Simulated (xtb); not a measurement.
# C3H3BrO (2-bromoacrolein): GFN2-xTB

What is the vertical ionisation energy of C3H3BrO (2-bromoacrolein) at GFN2-xTB? 

The calculation is run with xtb 6.7.1.

16 further runs of the same task are left out: 16 set aside as unsound or not needed.

## (1) The structure to begin with

C3H3BrO: 8 atoms, total charge 0, spin state singlet. SMILES: `C=C(Br)C=O`. The shape is that of a GFN2-xTB optimisation. This is one conformer, not always the lowest.

Bond lengths: C1–C2 1.330 Å, C2–Br3 1.898 Å, C2–C4 1.473 Å, C4–O5 1.197 Å, C1–H6 1.076 Å, C1–H7 1.077 Å, C4–H8 1.107 Å. Angles: C1–C2–Br3 121.8°, C1–C2–C4 124.0°, Br3–C2–C4 114.2°, C2–C4–O5 124.9°, C2–C1–H6 122.2°, C2–C1–H7 120.6°, C2–C4–H8 112.5°, O5–C4–H8 122.5°, H6–C1–H7 117.2°.

## (2) Energy and gradient at GFN2-xTB

Contents of input.xyz:

```xyz
8
2-bromoacrolein
C     -0.34803000    -0.22823000     1.18456000
C      0.38330000     0.03416000     0.10553000
Br     2.26574000     0.25847000     0.20183000
C     -0.17248000     0.17194000    -1.25170000
O      0.47085000     0.39334000    -2.23645000
H      0.08856000    -0.32509000     2.16369000
H     -1.41543000    -0.35254000     1.10717000
H     -1.27252000     0.04794000    -1.27465000
```

The run is started by

```
$ xtb --uhf 0 --json --grad --gfn 2 -- input.xyz > xtb.out
```

Output:

```text
* xtb version 6.7.1
[...]
          :  # basis functions                  29          :
[...]
          :  # electrons                        28          :
[...]
          :  Hamiltonian                  GFN2-xTB          :
[...]
          :  net charge                          0          :
          :  unpaired electrons                  0          :
[...]
   *** convergence criteria satisfied after 14 iterations ***
[...]
         ::                     SUMMARY                     ::
         :::::::::::::::::::::::::::::::::::::::::::::::::::::
         :: total energy             -16.037053376676 Eh    ::
         :: gradient norm              0.000753994711 Eh/a0 ::
         :: HOMO-LUMO gap              2.597957870555 eV    ::
         ::.................................................::
         :: SCC energy               -16.205041641654 Eh    ::
         :: -> isotropic ES            0.022941224889 Eh    ::
         :: -> anisotropic ES          0.001811997381 Eh    ::
         :: -> anisotropic XC          0.003916066052 Eh    ::
         :: -> dispersion             -0.005066862885 Eh    ::
         :: repulsion energy           0.167988264977 Eh    ::
         :: add. restraining           0.000000000000 Eh    ::
         :: total charge              -0.000000000000 e     ::
         :::::::::::::::::::::::::::::::::::::::::::::::::::::
[...]
        14        2.0000           -0.4214576             -11.4684 (HOMO)
        15                         -0.3259844              -8.8705 (LUMO)
[...]
     #   Z          covCN         q      C6AA      α(0)
     1   6 C        2.924    -0.075    29.876     8.964
     2   6 C        2.878     0.062    26.601     8.455
     3  35 Br       1.086    -0.109   188.046    22.110
     4   6 C        2.844     0.213    23.498     7.944
     5   8 O        0.858    -0.283    19.481     5.918
     6   1 H        0.926     0.089     1.893     2.152
     7   1 H        0.926     0.074     2.044     2.236
     8   1 H        0.922     0.030     2.590     2.517
[...]
     #   Z sym  total        # sym  WBO       # sym  WBO       # sym  WBO
 ---------------------------------------------------------------------------
     1   6 C    3.983 --     2 C    1.833     6 H    0.970     7 H    0.964
     2   6 C    3.953 --     1 C    1.833     4 C    1.045     3 Br   1.005
     3  35 Br   1.176 --     2 C    1.005
     4   6 C    3.932 --     5 O    1.912     2 C    1.045     8 H    0.922
     5   8 O    2.131 --     4 C    1.912
     6   1 H    0.992 --     1 C    0.970
     7   1 H    0.995 --     1 C    0.964
     8   1 H    0.999 --     4 C    0.922
 ---------------------------------------------------------------------------
[...]
molecular dipole:
                 x           y           z       tot (Debye)
 q only:       -0.949      -0.259       0.940
   full:       -1.586      -0.340       0.948       4.776
molecular quadrupole (traceless):
[...]
          | TOTAL ENERGY              -16.037053376676 Eh   |
          | GRADIENT NORM               0.000753994711 Eh/α |
          | HOMO-LUMO GAP               2.597957870555 eV   |
           -------------------------------------------------
[...]
```

Standard error:

```text
normal termination of xtb
```

Wall time 0.026 s (1 thread of Intel Xeon 6975P-C (Granite Rapids), shared host).

## (3) The doublet cation

Edit input.xyz of step 2 so:

```diff
@@ -1,3 +1,3 @@
 8
-2-bromoacrolein
+
 C     -0.34803000    -0.22823000     1.18456000
```

The run is started by

```
$ xtb input.xyz --json --grad --gfn 2 --chrg 1 --uhf 1 --parallel 1 | tee out.txt
```

Output, cut to the lines that bear on the results:

```text
* xtb version 6.7.1
[...]
          :  # basis functions                  29          :
[...]
          :  # electrons                        27          :
[...]
          :  Hamiltonian                  GFN2-xTB          :
[...]
          :  net charge                          1          :
          :  unpaired electrons                  1          :
[...]
   *** convergence criteria satisfied after 19 iterations ***
[...]
         ::                     SUMMARY                     ::
         :::::::::::::::::::::::::::::::::::::::::::::::::::::
         :: total energy             -15.496051308108 Eh    ::
         :: gradient norm              0.048730032389 Eh/a0 ::
         :: HOMO-LUMO gap              2.876624185562 eV    ::
         ::.................................................::
         :: SCC energy               -15.664039573085 Eh    ::
         :: -> isotropic ES            0.126601330378 Eh    ::
         :: -> anisotropic ES         -0.009904791673 Eh    ::
         :: -> anisotropic XC          0.007749774301 Eh    ::
         :: -> dispersion             -0.004416294641 Eh    ::
         :: repulsion energy           0.167988264977 Eh    ::
         :: add. restraining           0.000000000000 Eh    ::
         :: total charge               1.000000000000 e     ::
         :::::::::::::::::::::::::::::::::::::::::::::::::::::
[...]
        14        1.3238           -0.6603225             -17.9683 (HOMO)
        15                         -0.5546085             -15.0917 (LUMO)
[...]
molecular dipole:
                 x           y           z       tot (Debye)
 q only:        0.085      -0.057       0.483
   full:        0.058      -0.058       0.472       1.218
molecular quadrupole (traceless):
[...]
          | TOTAL ENERGY              -15.496051308108 Eh   |
          | GRADIENT NORM               0.048730032389 Eh/α |
          | HOMO-LUMO GAP               2.876624185562 eV   |
           -------------------------------------------------
[...]
```

Standard error:

```text
normal termination of xtb
```

Wall time 0.029 s (1 thread of Intel Xeon 6975P-C (Granite Rapids), shared host).

## (4) Summary of results

Level: GFN2-xTB.

| quantity | value |
| --- | --- |
| singlet C3H3BrO: total energy | -16.03705 Eh |
| singlet C3H3BrO: dipole moment | 4.78 D |
| singlet C3H3BrO: HOMO energy | -11.47 eV |
| singlet C3H3BrO: LUMO energy | -8.87 eV |
| singlet C3H3BrO: HOMO–LUMO gap | 2.60 eV |
| singlet C3H3BrO: dispersion energy | -13.30 kJ/mol |
| singlet C3H3BrO: largest force on an atom | 0.029 eV/Å |
| singlet C3H3BrO: mean polarisability (D4 model) | 60.3 bohr³ |
| doublet cation: total energy | -15.49605 Eh |
| doublet cation: HOMO energy (partly filled) | -17.97 eV |
| doublet cation: LUMO energy | -15.09 eV |
| doublet cation: dispersion energy | -11.59 kJ/mol |
| doublet cation: largest force on an atom | 1.952 eV/Å |
| doublet cation: mean polarisability (D4 model) | 57.1 bohr³ |
| vertical ionisation energy (to the doublet cation) | 14.721 eV |

What this shows: Removing an electron at fixed nuclei costs 14.72 eV (339 kcal/mol). xTB total energies overstate such differences by several eV unless an empirical shift is taken off; none is applied here.
